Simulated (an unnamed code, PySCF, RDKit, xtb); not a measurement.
# AlGeSiH6F: a search for the lowest isomer

Given the formula AlGeSiH6F and nothing else, which arrangement of the atoms is the most stable in the gas at 298.15 K, and what are its properties?

The funnel: GFN2-xTB relaxations, single points with a density functional, relaxations at B3LYP/6-31G*, harmonic vibrations, and a last energy at a higher level. All values are calculated.

7 further runs of the same task are left out: 7 set aside as unsound or not needed.

## (1) Drawing up candidates

A program enumerates the bonding patterns with one Lewis structure each (two rings at most, one unusual centre or charged pair), with their diastereomers. O–O, O–halogen and N–halogen bonds and N–N–N chains are not drawn. That gives 21 candidates.

c042 F[SiH2][AlH][GeH3]; c088 F[SiH+][AlH2-][GeH3]; c107 [F][AlH2-][SiH+][GeH3]; c130 F[Si@H]([AlH2])[GeH3]; c162 [F][AlH][SiH2][GeH3]; c185 [F][AlH][GeH2][SiH3]; c254 [F][GeH2][AlH2-][SiH2+]; c417 [F][AlH2-][GeH+][SiH3]; c477 [F][GeH2][SiH+][AlH3-]; c562 [F][GeH2][SiH2][AlH2]; c568 [F][Ge+]([AlH3-])[SiH3]; c604 F[SiH2][GeH+][AlH3-]; c625 [F][Al@H-]([SiH3])[GeH2+]; c685 [F][GeH+][AlH2-][SiH3]; c708 [F][Al@H-]([SiH2+])[GeH3]; c755 [F][Ge@H]([AlH2])[SiH3]; c760 F[SiH2][GeH2][AlH2]; c878 [F][Al]([SiH3])[GeH3]; c902 F[Si+]([AlH3-])[GeH3]; c930 F[SiH2][AlH2-][GeH2+]; c976 [F][GeH2][AlH][SiH3].

Candidates are built by distance geometry, with a force field where one applies, in up to four conformers (letters a to d). 10 starts with atoms placed at random are added, to find patterns that the rules miss.

## (2) Search with GFN2-xTB

All 52 starts are relaxed the same way. One of them, c625a (enumerated, embedded by distance geometry), in full:

Contents of start.xyz:

```xyz
10
c625a
Al    -1.790287     1.699953    -0.997987
F     -2.412347     0.903142    -2.554485
Ge    -1.076489    -0.491821     0.208612
Si     0.029980     2.968623    -1.583969
H     -2.890067     2.534275    -0.230548
H     -0.084263     3.441241    -3.036527
H      0.152522     4.207660    -0.765457
H      1.310446     2.199330    -1.449755
H     -0.720717    -1.747573    -0.618220
H     -2.174074    -0.866934     1.030378
```

On the command line:

```console
$ xtb start.xyz --gfn 2 --opt
```

The program printed, shortened:

```text
* xtb version 6.7.1
[...]
          :  # basis functions                  40          :
[...]
          :  # electrons                        24          :
[...]
          :  Hamiltonian                  GFN2-xTB          :
[...]
          :  net charge                          0          :
          :  unpaired electrons                  0          :
[...]
   *** convergence criteria satisfied after 18 iterations ***
[...]
   *** GEOMETRY OPTIMIZATION CONVERGED AFTER 122 ITERATIONS ***
[...]
   *** convergence criteria satisfied after 3 iterations ***
[...]
         ::                     SUMMARY                     ::
         :::::::::::::::::::::::::::::::::::::::::::::::::::::
         :: total energy             -12.631389831462 Eh    ::
         :: gradient norm              0.001119762423 Eh/a0 ::
         :: HOMO-LUMO gap              2.928524064424 eV    ::
         ::.................................................::
         :: SCC energy               -12.686213218938 Eh    ::
         :: -> isotropic ES            0.041212368527 Eh    ::
         :: -> anisotropic ES          0.000181346239 Eh    ::
         :: -> anisotropic XC          0.001103979458 Eh    ::
         :: -> dispersion             -0.007587839140 Eh    ::
         :: repulsion energy           0.054823387476 Eh    ::
         :: add. restraining           0.000000000000 Eh    ::
         :: total charge               0.000000000000 e     ::
         :::::::::::::::::::::::::::::::::::::::::::::::::::::
[...]
        12        2.0000           -0.3715406             -10.1101 (HOMO)
        13                         -0.2639193              -7.1816 (LUMO)
[...]
          | TOTAL ENERGY              -12.631389831462 Eh   |
          | GRADIENT NORM               0.001119762423 Eh/α |
          | HOMO-LUMO GAP               2.928524064424 eV   |
           -------------------------------------------------
[...]
```

## (3) Distinct minima at GFN2-xTB

52 of the 52 relaxations converged; 6 ended on a minimum already found. 46 distinct structures remain, the lowest 22 here:

```
label   start                     SMILES after     spin  energy (kcal/mol)           note
c625a   drawn   [F][AlH]1[H][Ge]([SiH3])[H]1 ‡  singlet                0.0  bonds changed
c417a   drawn       [F][AlH2]1[H][Ge]1[SiH3] ‡  singlet                6.8      H-bridged
 c582  random      [F][AlH2]1[H][GeH][SiH2]1 ‡  singlet                8.7      H-bridged
c417c   drawn           [F][AlH2][GeH][SiH3] ‡  singlet                9.1               
c417b   drawn           [F][AlH2][GeH][SiH3] ‡  singlet                9.4               
 c359  random   [F][Al]1([SiH3])[H][GeH][H]1 ‡  singlet               12.6      H-bridged
c685d   drawn         [F][AlH2]1[SiH3][GeH]1 ‡  singlet               13.6  bonds changed
c185b   drawn             [F][AlH][GeH2][SiH3]  singlet               14.3               
c185a   drawn             [F][AlH][GeH2][SiH3]  singlet               14.9               
 c142  random  [F][AlH]1([SiH2])[H][GeH][H]1 ‡  singlet               16.9      H-bridged
 c726  random  [F][AlH]1([SiH2])[H][GeH][H]1 ‡  singlet               17.2      H-bridged
c976b   drawn     [F][AlH]1([SiH3])[H][GeH]1 ‡  singlet               19.9      H-bridged
c562c   drawn          [F][AlH2][SiH2][GeH2] ‡  singlet               20.2  bonds changed
c930a   drawn    [F][SiH2][Ge]1[H][AlH2][H]1 ‡  singlet               20.4      H-bridged
c604d   drawn    [F][SiH2][Ge]1[H][AlH2][H]1 ‡  singlet               21.1      H-bridged
c604a   drawn    [F][SiH2][Ge]1[H][AlH2][H]1 ‡  singlet               21.2      H-bridged
c568a   drawn          [F][Ge]1[AlH3][SiH3]1 ‡  singlet               21.9               
c625b   drawn         [F][AlH]([SiH3])[GeH2] ‡  singlet               22.1               
c708a   drawn        [F][AlH2]([SiH2])[GeH2] ‡  singlet               23.0  bonds changed
c685c   drawn            [F][Ge][AlH3][SiH3] ‡  singlet               24.4  bonds changed
c107a   drawn           [F][AlH2][SiH][GeH3] ‡  singlet               24.5               
c902a   drawn           [F][AlH2][SiH][GeH3] ‡  singlet               24.6  bonds changed
```

‡ marks the bonded skeleton alone, with all bonds drawn single: no Lewis structure was assigned that passes a check against the bond lengths.

## (4) Second filter: single points

A choice of the minima (the low ones first, few conformers of a pattern, up to a cap) and the lowest that fell apart get a single point at r2SCAN-D4/def2-SVP on the tight-binding geometry, and one at HF/STO-3G for comparison. The lowest singlets are also tried as triplets at the same geometry (label ending in t). Within 25 kcal/mol but not screened, among others: c604a, c625b, c708a, c685c, c107a, c902a, c107b, c162a. The first, c625a:

Contents of input.yaml:

```yaml
crystal:
  periodic: [false, false, false]
  atoms:
    - symbol: Al
      position_ang: [-2.001543, 0.244354, -1.554452]
    - symbol: F
      position_ang: [-2.460033, -1.281021, -1.984163]
    - symbol: Ge
      position_ang: [0.386951, 0.522540, -0.534858]
    - symbol: Si
      position_ang: [-0.110910, 2.892529, -0.491622]
    - symbol: H
      position_ang: [-3.045399, 1.335555, -1.808985]
    - symbol: H
      position_ang: [-1.340116, 3.352614, -1.153770]
    - symbol: H
      position_ang: [-0.166730, 3.422963, 0.883876]
    - symbol: H
      position_ang: [0.989947, 3.638079, -1.136071]
    - symbol: H
      position_ang: [-0.481036, 0.517817, -2.256548]
    - symbol: H
      position_ang: [-1.426427, 0.202466, 0.038636]
basis:
  gaussian: {orbitals: def2-SVP}
hamiltonian: {xc: {name: r2SCAN}, dispersion: d4}
output: {orbitals: {seedname: orbitals}}
scf: {lower_state_search: off}
```

On the command line:

```console
$ dft run input.yaml --threads 2 --pin off --max-ram 4350MiB --events-out events.jsonl --progress --plain --runs-dir runs
```

The program printed, shortened:

```text
Warning: RAYON_NUM_THREADS=2 ignored (pool sized by the plan → 2); use --threads N
Functional definition: r2SCAN
  name "r2SCAN"
[...]
1236 factors; their error is unknown
[...]
mean field -73791.91003286 eV, -2711.8026757545 hartree, gradient 9.4e-6 eV, S^2 0.000000; 0 other end points of the search recorded, 0 dependent functions left out
reference -73791.91004605 eV, -2711.8026762392 hartree; 37, 37 occupied and 75, 75 virtual orbitals, 1236 factors
Total energy: -73791.96586861 eV, -2711.8047276803 hartree
Checks for a lower state left out: stability, starts, cluster_reference, orbital_swaps, neighbouring_geometries, increment
```

It took 1.1 s on 2 threads of Intel Xeon 6975P-C (Granite Rapids), shared host.

Relative energies in kcal/mol, each column from its lowest structure that stays in one piece:

```
 label                           SMILES     spin  GFN2-xTB  HF/STO-3G  r2SCAN-D4/def2-SVP
 c185a             [F][AlH][GeH2][SiH3]  singlet      14.9        0.0                 0.0
 c185b             [F][AlH][GeH2][SiH3]  singlet      14.3        2.0                 1.6
  c359   [F][Al]1([SiH3])[H][GeH][H]1 ‡  singlet      12.6       75.1                 9.3
 c625a   [F][AlH]1[H][Ge]([SiH3])[H]1 ‡  singlet       0.0       76.9                13.7
 c417c           [F][AlH2][GeH][SiH3] ‡  singlet       9.1       71.2                23.8
 c417b           [F][AlH2][GeH][SiH3] ‡  singlet       9.4       69.3                24.3
 c417a       [F][AlH2]1[H][Ge]1[SiH3] ‡  singlet       6.8       79.4                30.4
 c976b     [F][AlH]1([SiH3])[H][GeH]1 ‡  singlet      19.9       87.5                33.3
 c930a    [F][SiH2][Ge]1[H][AlH2][H]1 ‡  singlet      20.4      101.9                34.1
 c562c          [F][AlH2][SiH2][GeH2] ‡  singlet      20.2       67.1                35.4
 c604d    [F][SiH2][Ge]1[H][AlH2][H]1 ‡  singlet      21.1      103.0                36.8
 c685d         [F][AlH2]1[SiH3][GeH]1 ‡  singlet      13.6       97.4                40.7
 c976a          [F][AlH][SiH3].[GeH2] ‡  singlet      32.5       84.3                45.2
  c582      [F][AlH2]1[H][GeH][SiH2]1 ‡  singlet       8.7      133.4                49.0
  c142  [F][AlH]1([SiH2])[H][GeH][H]1 ‡  singlet      16.9      142.9                50.2
  c726  [F][AlH]1([SiH2])[H][GeH][H]1 ‡  singlet      17.2      145.2                53.6
 c568a          [F][Ge]1[AlH3][SiH3]1 ‡  singlet      21.9      133.4                54.9
 c359t   [F][Al]1([SiH3])[H][GeH][H]1 ‡  triplet         –          –                94.6
c185at             [F][AlH][GeH2][SiH3]  triplet         –          –                99.4
```

‡ marks the bonded skeleton alone, with all bonds drawn single: no Lewis structure was assigned that passes a check against the bond lengths.

Measured from c185a, GFN2-xTB misplaces c582 by 55 kcal/mol against r2SCAN-D4/def2-SVP, so minima dropped on its energies alone could hide the lowest isomer.

## (5) A second chance for lost patterns

Some ordinary bonding patterns rearranged or fell apart under GFN2-xTB. Their starts are relaxed at r2SCAN-D4/def2-SVP instead (label ending in r). The first, c755ar:

Contents of input.yaml:

```yaml
basis:
  gaussian: {orbitals: def2-SVP}
crystal:
  periodic: [false, false, false]
  atoms:
    - {symbol: Al, position_ang: [-1.227637, 3.480822, -1.689553]}
    - {symbol: F, position_ang: [-3.307080, 1.054614, -0.536537]}
    - {symbol: Ge, position_ang: [-1.627449, 1.588759, -0.315756]}
    - {symbol: Si, position_ang: [-0.260331, -0.136186, -0.919627]}
    - {symbol: H, position_ang: [-1.406125, 1.888869, 1.217191]}
    - {symbol: H, position_ang: [-2.383581, 4.121511, -2.658896]}
    - {symbol: H, position_ang: [0.207842, 4.204695, -1.640619]}
    - {symbol: H, position_ang: [-0.467377, -0.438308, -2.356521]}
    - {symbol: H, position_ang: [-0.465395, -1.344038, -0.131573]}
    - {symbol: H, position_ang: [1.177365, 0.314544, -0.774080]}
magnetization: {spin_polarized: false, initial_magnetization: 0}
hamiltonian: {xc: {name: r2SCAN}, dispersion: d4}
scf: {lower_state_search: "off"}
relax: {f_tol: 0.01}
output: {orbitals: {seedname: orbitals}}
```

On the command line:

```console
$ dft run input.yaml --threads 2 --pin off --max-ram 4350MiB --events-out events.jsonl --progress --plain --runs-dir runs
```

The program printed, shortened:

```text
Warning: RAYON_NUM_THREADS=2 ignored (pool sized by the plan → 2); use --threads N
[...]
[... 2 set-up lines as earlier in the session ...]
[...]
1236 factors; their error is unknown
[...]
mean field -73790.91073577 eV, -2711.7659522640 hartree, gradient 2.0e-6 eV, S^2 0.000000; 0 other end points of the search recorded, 0 dependent functions left out
[...]
reference -73790.91074897 eV, -2711.7659527490 hartree; 37, 37 occupied and 75, 75 virtual orbitals, 1236 factors
[...]
Atom 6 at     0.118583     4.432745    -1.707656 Å, force     0.001651     0.000499     0.001102 eV/Å
Atom 7 at    -0.377064    -0.594499    -2.361850 Å, force     0.001002     0.000128    -0.000789 eV/Å
Atom 8 at    -0.570601    -1.442179    -0.087737 Å, force     0.000757     0.005520    -0.003313 eV/Å
Atom 9 at     1.232778     0.090604    -0.678010 Å, force    -0.003368     0.000454     0.000037 eV/Å
Dipole moment:     0.368455     0.218579    -0.032047 e Å
Checks for a lower state left out: stability, starts, cluster_reference, orbital_swaps, neighbouring_geometries, increment
```

It took 14 s on 2 threads of Intel Xeon 6975P-C (Granite Rapids), shared host.

Energies at r2SCAN-D4/def2-SVP after that relaxation, from the lowest structure of the screen (which was not relaxed at this level):

```
 label                   SMILES     spin  energy (kcal/mol)
c755ar  [F][Ge@H]([AlH2])[SiH3]  singlet               32.3
c976ar     [F][GeH2][AlH][SiH3]  singlet               34.0
```

## (6) Refinement at B3LYP/6-31G*

4 candidates are relaxed at B3LYP/6-31G* (chosen among the lowest in one piece). The first, c185a:

Contents of input.yaml:

```yaml
crystal:
  periodic: [false, false, false]
  atoms:
    - {symbol: Al, position_ang: [-3.030458, 2.725077, -0.558433]}
    - {symbol: F, position_ang: [-4.251547, 1.733160, -0.056224]}
    - {symbol: Ge, position_ang: [-0.782040, 2.010512, -1.102196]}
    - {symbol: Si, position_ang: [0.334439, -0.072334, -1.185780]}
    - {symbol: H, position_ang: [-3.460970, 4.199956, -0.650805]}
    - {symbol: H, position_ang: [-0.478797, 2.689066, -2.438530]}
    - {symbol: H, position_ang: [0.121220, 2.919533, -0.267401]}
    - {symbol: H, position_ang: [1.739043, 0.106886, -1.554306]}
    - {symbol: H, position_ang: [0.280286, -0.731073, 0.120779]}
    - {symbol: H, position_ang: [-0.296224, -0.946389, -2.176944]}
basis:
  gaussian: {orbitals: 6-31G_st_-spherical.json}
magnetization: {spin_polarized: false, initial_magnetization: 0}
hamiltonian: {xc: {name: B3LYP}}
scf: {lower_state_search: off}
relax: {f_tol: 0.003}
```

The basis set 6-31G* is read from a file made from the Basis Set Exchange's data (not shown).

On the command line:

```console
$ dft run input.yaml --threads 2 --pin off --max-ram 4350MiB --events-out events.jsonl --progress --plain --runs-dir runs
```

The program printed, shortened:

```text
Warning: RAYON_NUM_THREADS=2 ignored (pool sized by the plan → 2); use --threads N
[...]
Functional definition: B3LYP
  name "B3LYP"
[...]
1024 factors; integrals over basis functions are off by at most 6.8e-4 eV
[...]
mean field -73802.82728016 eV, -2712.2038771929 hartree, gradient 4.2e-6 eV, S^2 0.000000; 0 other end points of the search recorded, 0 dependent functions left out
[...]
Atom 6 at     0.356368     3.110574    -0.238488 Å, force     0.000051    -0.000664     0.000260 eV/Å
Atom 7 at     1.605040    -0.136115    -1.519222 Å, force    -0.000055    -0.000709    -0.000021 eV/Å
Atom 8 at    -0.012127    -0.571255     0.223013 Å, force    -0.000040     0.000041     0.000064 eV/Å
Atom 9 at    -0.640816    -0.817243    -2.094986 Å, force    -0.000292     0.000728     0.000007 eV/Å
Dipole moment:     0.134497     0.178671    -0.059306 e Å
Checks for a lower state left out: stability, starts, cluster_reference, orbital_swaps, neighbouring_geometries, increment
```

Wall time 22 s (2 threads of Intel Xeon 6975P-C (Granite Rapids), shared host).

Energy change by step (eV): 0.0000, -0.1181, -0.1401, -0.1487, -0.1571, -0.1531, -0.1680, -0.1733, -0.1737, -0.1742, -0.1743, -0.1744, -0.1745, -0.1745.

After the run. Bond lengths: Al1–F2 1.664 Å, Al1–Ge3 2.480 Å, Ge3–Si4 2.401 Å, Al1–H5 1.588 Å, Ge3–H6 1.555 Å, Ge3–H7 1.555 Å, Si4–H8 1.489 Å, Si4–H9 1.488 Å, Si4–H10 1.488 Å. Some angles: F2–Al1–Ge3 118.0°, Al1–Ge3–Si4 114.5°, F2–Al1–H5 115.3°, Ge3–Al1–H5 126.7°, Al1–Ge3–H6 109.6°, Al1–Ge3–H7 109.6°, Si4–Ge3–H6 108.9°, Si4–Ge3–H7 108.8°, Ge3–Si4–H8 111.4°, Ge3–Si4–H9 110.0°.

[end of part 1 of 3]
